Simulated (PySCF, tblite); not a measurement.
# C5H9BrCl2Si: geometry, infrared bands and NMR shifts

What infrared bands and NMR shifts should C5H9BrCl2Si (`ClC(Cl)[Si@@H](Br)C1CCC1`) show?

Programs: tblite 0.8.0 and PySCF 2.14.0, with density-fitted response routines of our own. Each step states its level of theory. These are calculated values for one molecule in the gas phase, unless marked as measured. Atoms count from 0, in the outputs and in this text.

## (1) The starting structure

18 atoms, charge 0, multiplicity 1; geometry from: force field or distance geometry start.

Bonds of the start (Å): Cl0–C1 1.77, C1–Cl2 1.78, C1–Si3 1.83, Si3–Br4 2.23, Si3–C5 1.91, C5–C6 1.54, C6–C7 1.54, C7–C8 1.54, C8–C5 1.54, C1–H9 1.10, Si3–H10 1.50, C5–H11 1.09, C6–H12 1.10, C6–H13 1.09, C7–H14 1.10, C7–H15 1.09, C8–H16 1.09, C8–H17 1.09.

## (2) Geometry optimisation with GFN2-xTB

What the job is given:

```
{"job": {"kind": "relax", "xc": "GFN2-xTB", "basis": "xTB"}, "charge": 0, "multiplicity": 1}
Cl     3.167400     0.838200    -1.035000
C      2.679000    -0.630100    -0.172600
Cl     2.297800    -1.919100    -1.332000
Si     1.243400    -0.312400     0.925100
Br     1.842800     1.009800     2.623500
C     -0.197700     0.518500    -0.009600
C     -0.970300    -0.365500    -1.012100
C     -2.236900     0.391800    -0.563300
C     -1.519800     0.650500     0.773900
H      3.552800    -0.977400     0.403600
H      0.758500    -1.583900     1.558400
H      0.126000     1.467700    -0.446900
H     -1.011500    -1.438000    -0.762500
H     -0.695700    -0.249100    -2.063800
H     -3.159500    -0.201400    -0.506700
H     -2.446300     1.294800    -1.138000
H     -1.718800    -0.116700     1.528700
H     -1.719800     1.628500     1.217600
```

Launch:

```bash
> OMP_NUM_THREADS=1 python probes_run.py task.json out
```

This one command runs all jobs of the session in turn.

Output:

```text
step      E/eV     max force
  0    -822.43129    2.527
  1    -822.57378    0.751
  2    -822.60850    0.398
  3    -822.62955    0.302
  4    -822.63710    0.265
  5    -822.64222    0.152
  6    -822.64497    0.132
  7    -822.64806    0.179
  8    -822.65092    0.155
  9    -822.65400    0.128
 10    -822.65696    0.119
 11    -822.65957    0.153
 12    -822.66164    0.147
 13    -822.66359    0.114
 14    -822.66573    0.108
 15    -822.66795    0.126
 16    -822.66988    0.158
 17    -822.67138    0.127
 18    -822.67267    0.092
 19    -822.67392    0.106
 20    -822.67496    0.079
 21    -822.67575    0.065
 22    -822.67647    0.069
 23    -822.67726    0.081
 24    -822.67801    0.077
 25    -822.67857    0.044
 26    -822.67896    0.050
 27    -822.67936    0.060
 28    -822.67981    0.072
 29    -822.68029    0.053
 30    -822.68080    0.056
 31    -822.68137    0.068
 32    -822.68202    0.077
 33    -822.68273    0.089
 34    -822.68344    0.075
 35    -822.68415    0.057
 36    -822.68489    0.070
 37    -822.68553    0.066
 38    -822.68596    0.050
 39    -822.68627    0.032
 40    -822.68656    0.044
 41    -822.68687    0.050
 42    -822.68718    0.057
 43    -822.68749    0.052
 44    -822.68782    0.050
 45    -822.68820    0.060
 46    -822.68861    0.059
 47    -822.68897    0.047
 48    -822.68926    0.050
 49    -822.68951    0.052
 50    -822.68972    0.039
 51    -822.68990    0.031
 52    -822.69005    0.029
 53    -822.69019    0.032
 54    -822.69032    0.029
 55    -822.69042    0.025
 56    -822.69050    0.018
 57    -822.69056    0.022
 58    -822.69062    0.020
 59    -822.69067    0.016
 60    -822.69073    0.016
 61    -822.69077    0.018
 62    -822.69083    0.022
 63    -822.69088    0.022
 64    -822.69093    0.017
 65    -822.69097    0.014
 66    -822.69102    0.019
 67    -822.69109    0.026
 68    -822.69115    0.024
 69    -822.69120    0.012
 70    -822.69122    0.009
```

Relaxation path: (not every step is listed)

```csv
step,energy from step 0 (eV),largest force (eV/Å)
0,0.0000,2.5268
1,-0.1425,0.7510
2,-0.1772,0.3985
3,-0.1983,0.3021
4,-0.2058,0.2647
5,-0.2109,0.1521
6,-0.2137,0.1320
7,-0.2168,0.1787
8,-0.2196,0.1547
13,-0.2323,0.1142
18,-0.2414,0.0923
23,-0.2460,0.0815
28,-0.2485,0.0715
33,-0.2514,0.0891
38,-0.2547,0.0498
43,-0.2562,0.0524
48,-0.2580,0.0504
53,-0.2589,0.0323
58,-0.2593,0.0196
63,-0.2596,0.0220
65,-0.2597,0.0145
66,-0.2597,0.0192
67,-0.2598,0.0262
68,-0.2599,0.0239
69,-0.2599,0.0116
70,-0.2599,0.0091
```

Distances of close pairs at the start and the end, largest changes first:

```csv
bond,before (Å),after (Å),change (Å)
C1–Si3,1.835,1.921,+0.086
Si3–H10,1.501,1.457,-0.044
Si3–C5,1.908,1.884,-0.024
Si3–Br4,2.234,2.216,-0.018
C1–H9,1.103,1.089,-0.014
C6–H12,1.102,1.089,-0.013
C7–H14,1.098,1.088,-0.011
Cl0–C1,1.771,1.780,+0.009
```

The final coordinates are the input of the step that follows.

## (3) Vibrational analysis with GFN2-xTB

What the job is given:

```
{"job": {"kind": "ir", "xc": "GFN2-xTB", "basis": "xTB"}, "charge": 0, "multiplicity": 1}
Cl     3.077372     0.782297    -1.073043
C      2.689930    -0.683238    -0.139736
Cl     2.332858    -2.027855    -1.248089
Si     1.149625    -0.383394     0.968783
Br     1.844777     0.840106     2.681221
C     -0.189467     0.536804     0.015232
C     -0.947120    -0.246086    -1.079151
C     -2.274623     0.269708    -0.508320
C     -1.533693     0.788564     0.731900
H      3.592903    -0.955804     0.404687
H      0.757696    -1.671891     1.525759
H      0.204368     1.473594    -0.388076
H     -0.840642    -1.326162    -0.992387
H     -0.717976     0.042566    -2.102443
H     -3.035189    -0.485660    -0.324450
H     -2.710088     1.068842    -1.104604
H     -1.681663     0.161804     1.610033
H     -1.727826     1.822121     1.011028
```

Output:

```text
mode    cm-1     km/mol
  1      18.2      0.63
  2      30.7      0.98
  3      59.9      0.96
  4      66.7      1.64
  5      76.7      6.64
  6     100.3      6.37
  7     154.5      2.08
  8     204.3     13.46
  9     241.6      3.99
 10     273.0      4.07
 11     330.6     20.51
 12     453.1     22.74
 13     559.5     13.03
 14     607.6     29.20
 15     645.1     57.20
 16     653.0    261.39
 17     698.4    157.22
 18     762.4     15.95
 19     791.9     75.71
 20     820.2      9.48
 21     840.2      7.88
 22     995.6      0.47
 23    1005.7      4.18
 24    1037.9      1.39
 25    1045.9     16.45
 26    1063.0      7.94
 27    1111.2     16.38
 28    1130.3     13.02
 29    1160.7     42.11
 30    1183.8      1.73
 31    1189.9      5.88
 32    1215.0      3.45
 33    1239.2      9.26
 34    1257.0      0.35
 35    1263.1      1.06
 36    1281.5      2.92
 37    1476.3      0.19
 38    1484.1      0.03
 39    1498.3      0.60
 40    2315.3    195.28
 41    2941.2     27.82
 42    2949.0      3.99
 43    2994.5     14.58
 44    2999.2      1.56
 45    3015.0     22.52
 46    3018.7     56.09
 47    3020.8     61.25
 48    3024.0     36.52
```

Which atoms move in the most intense modes:

```csv
cm⁻¹,km/mol,atoms
645,57.2,"C1 51 %, H10 17 %, Cl2 15 %"
653,261.4,"H10 75 %, Si3 11 %"
698,157.2,"H10 52 %, C1 33 %"
792,75.7,"C1 52 %, Si3 13 %, H9 10 %"
1161,42.1,H9 94 %
2315,195.3,H10 97 %
3019,56.1,"H17 36 %, H13 35 %, H12 15 %"
3021,61.2,"H14 69 %, H13 15 %"
```

## (4) Nuclear shieldings: PBE0/pcSseg-1

Same as in step 3 but for these lines:

```diff
@@ -1,2 +1,2 @@
-{"job": {"kind": "ir", "xc": "GFN2-xTB", "basis": "xTB"}, "charge": 0, "multiplicity": 1}
+{"job": {"kind": "nmr", "xc": "PBE0", "basis": "pcSseg-1"}, "charge": 0, "multiplicity": 1}
 Cl     3.077372     0.782297    -1.073043
```

With the program's defaults for keys left out, this is: GIAO PBE0/pcSseg-1 NMR shielding, non-relativistic, gas phase.

Output:

```text
coarse grid: 74528 points
cycle   1  E = -3978.6511801417  dE = -1.669e-01  |g| = 8.119e-01  |ddm| = 4.092e+00
cycle   2  E = -3978.5985363436  dE =  5.264e-02  |g| = 7.367e-01  |ddm| = 1.103e+00
cycle   3  E = -3978.7014203852  dE = -1.029e-01  |g| = 2.578e-01  |ddm| = 8.856e-01
cycle   4  E = -3978.7176162723  dE = -1.620e-02  |g| = 5.125e-02  |ddm| = 2.541e-01
cycle   5  E = -3978.7180493882  dE = -4.331e-04  |g| = 1.500e-02  |ddm| = 5.082e-02
cycle   6  E = -3978.7181043513  dE = -5.496e-05  |g| = 3.061e-03  |ddm| = 1.650e-02
cycle   7  E = -3978.7181062145  dE = -1.863e-06  |g| = 8.144e-04  |ddm| = 3.759e-03
final grid: 152880 points
cycle   8  E = -3978.7181887021  dE = -3.153e-08  |g| = 9.427e-04  |ddm| = 3.189e-03
cycle   9  E = -3978.7181885585  dE =  1.436e-07  |g| = 1.192e-03  |ddm| = 2.395e-03
cycle  10  E = -3978.7181889308  dE = -3.723e-07  |g| = 1.082e-04  |ddm| = 1.356e-03
cycle  11  E = -3978.7181889329  dE = -2.130e-09  |g| = 9.416e-06  |ddm| = 1.188e-04
cycle  12  E = -3978.7181889329  dE = -1.000e-11  |g| = 5.229e-06  |ddm| = 1.423e-05
converged SCF energy = -3978.7181889329

GIAO shielding tensors (ppm)
atom      isotropic    diamagn.    paramagn.     s11        s22        s33       span
  0 Cl     743.834    1146.178    -402.344    468.435    739.158   1023.909    555.474
  1 C      111.574     252.393    -140.819     70.308    128.249    136.166     65.859
  2 Cl     733.288    1146.184    -412.896    443.638    747.166   1009.061    565.424
  3 Si     342.529     875.992    -533.462    316.480    334.930    376.179     59.699
  4 Br    2684.968    3124.616    -439.648   2545.236   2643.371   2866.297    321.061
  5 C      166.207     251.692     -85.485    144.210    168.842    185.569     41.359
  6 C      162.817     245.986     -83.169    147.043    157.940    183.467     36.424
  7 C      164.376     250.881     -86.505    148.806    164.488    179.835     31.029
  8 C      164.212     247.860     -83.648    147.009    161.299    184.328     37.319
  9 H       26.103      28.676      -2.573     21.762     26.161     30.388      8.626
 10 H       26.474      27.770      -1.296     22.683     25.413     31.326      8.643
 11 H       28.733      30.963      -2.230     25.681     29.180     31.339      5.658
 12 H       29.371      29.838      -0.467     24.938     30.373     32.802      7.865
 13 H       29.371      29.451      -0.080     25.088     28.237     34.786      9.698
 14 H       29.597      28.901       0.695     25.923     26.170     36.696     10.773
 15 H       29.309      29.316      -0.007     26.023     26.658     35.246      9.223
 16 H       29.500      30.015      -0.514     25.384     29.820     33.298      7.914
 17 H       29.441      29.472      -0.031     25.216     27.527     35.578     10.362
```

It took 2.1 min on 1 thread of Arm Neoverse N1, shared host; peak memory 1.1 GiB.

Shifts follow as δ = σ(reference) − σ, with reference shieldings (ppm) from runs at the same level and on the same kind of geometry: 1H TMS 31.72, 13C TMS 186.9, 29Si TMS 349.2, 35Cl HCl 950, 79Br HBr 2622. The references are single molecules in the gas phase.

```csv
atoms,environment,σ (ppm),δ (ppm),δ scaled to CDCl3
C1,sp3 CH bonded to 2 Cl and Si,111.6,75.4,71.6
C6,sp3 CH2 in a ring,162.8,24.1,21.6
C8,sp3 CH2 in a ring,164.2,22.7,20.3
C7,sp3 CH2 in a ring,164.4,22.5,20.1
C5,sp3 CH bonded to Si,166.2,20.7,18.3
H9,hydrogen on an sp3 CH bonded to 2 Cl and Si,26.10,5.61,5.40
H10,"hydrogen on a silicon bonded to 2 C, Br",26.47,5.24,–
H11,hydrogen on an sp3 CH bonded to Si,28.73,2.98,2.92
H15,hydrogen on an sp3 CH2 in a ring,29.31,2.41,2.38
H13,hydrogen on an sp3 CH2 in a ring,29.37,2.35,2.32
H12,hydrogen on an sp3 CH2 in a ring,29.37,2.35,2.32
H17,hydrogen on an sp3 CH2 in a ring,29.44,2.28,2.25
H16,hydrogen on an sp3 CH2 in a ring,29.50,2.22,2.19
H14,hydrogen on an sp3 CH2 in a ring,29.60,2.12,2.10
Cl2,chlorine bonded to C,733,216,–
Cl0,chlorine bonded to C,744,206,–
Si3,"silicon bonded to 2 C, Br, H",342.5,6.6,–
Br4,bromine bonded to Si,2685,-63,–
```

The scaled column applies a straight-line fit of computed shieldings to shifts measured in CDCl3, with any fitted terms for Cl, Br or S neighbours (root-mean-square error 0.16 ppm for H, 1.9 ppm for C).

Charges from the same density, by scheme (e):

```csv
atoms,Mulliken,IAO,Hirshfeld,ESP fit
Cl0,-0.07,-0.06,-0.04,-0.01
C1,-0.46,-0.38,-0.06,-0.50
Cl2,-0.08,-0.06,-0.04,-0.01
Si3,0.99,0.86,0.32,-0.07
Br4,-0.37,-0.26,-0.11,-0.09
C5,-0.58,-0.40,-0.12,0.15
C6,-0.16,-0.25,-0.07,-0.13
C7,-0.22,-0.26,-0.07,-0.09
C8,-0.16,-0.25,-0.07,-0.17
```

Mayer bond orders: Cl0–C1 1.00, C1–Cl2 0.99, C1–Si3 0.73, Si3–Br4 0.93, Si3–C5 0.90, C5–C6 1.00, C6–C7 1.05, C7–C8 1.04, C8–C5 1.01.

Ring of atoms C5, C6, C7, C8: NICS(0) 1.8, NICS(1) 0.6, NICS(1)zz 6.5 ppm (means of both faces).

## (5) Results

| quantity | value |
| --- | --- |
| strongest single infrared mode (GFN2-xTB) | 653 cm⁻¹, 261 km/mol |
| zero-point energy (GFN2-xTB) | 80.5 kcal/mol |
| 13C shifts against TMS (PBE0/pcSseg-1) | 75.4, 24.1, 22.7, 22.5, 20.7 ppm |
| 1H shifts against TMS (PBE0/pcSseg-1) | 5.61, 5.24, 2.98, 2.41, 2.35, 2.35, 2.28, 2.22, 2.12 ppm |
| 35Cl shifts against HCl (PBE0/pcSseg-1) | 216, 206 ppm |
| 29Si shifts against TMS (PBE0/pcSseg-1) | 6.6 ppm |
| 79Br shifts against HBr (PBE0/pcSseg-1) | -63 ppm |

**Reading.** Relaxing lowered the energy by 0.260 eV in 70 steps; the close pair that moved most is C1–Si3, from 1.835 to 1.921 Å. No mode is imaginary among the 48: a minimum at this level. The strongest single mode, at 653 cm⁻¹, moves mainly H10. Unscaled tight-binding wavenumbers are off by several per cent, some by more. Its intensities can rank the bands wrongly. C1 stands next to heavy halogen, whose spin-orbit shielding this run leaves out, so the computed shift lies too far downfield, most of all for carbon beside Br or I. The most deshielded hydrogen is H9 (hydrogen on an sp3 CH bonded to 2 Cl and Si), at 5.61 ppm: its carbon carries Cl, hence the downfield position. Spin-orbit coupling is left out, which matters for shieldings and couplings at and beside the heavy atoms.
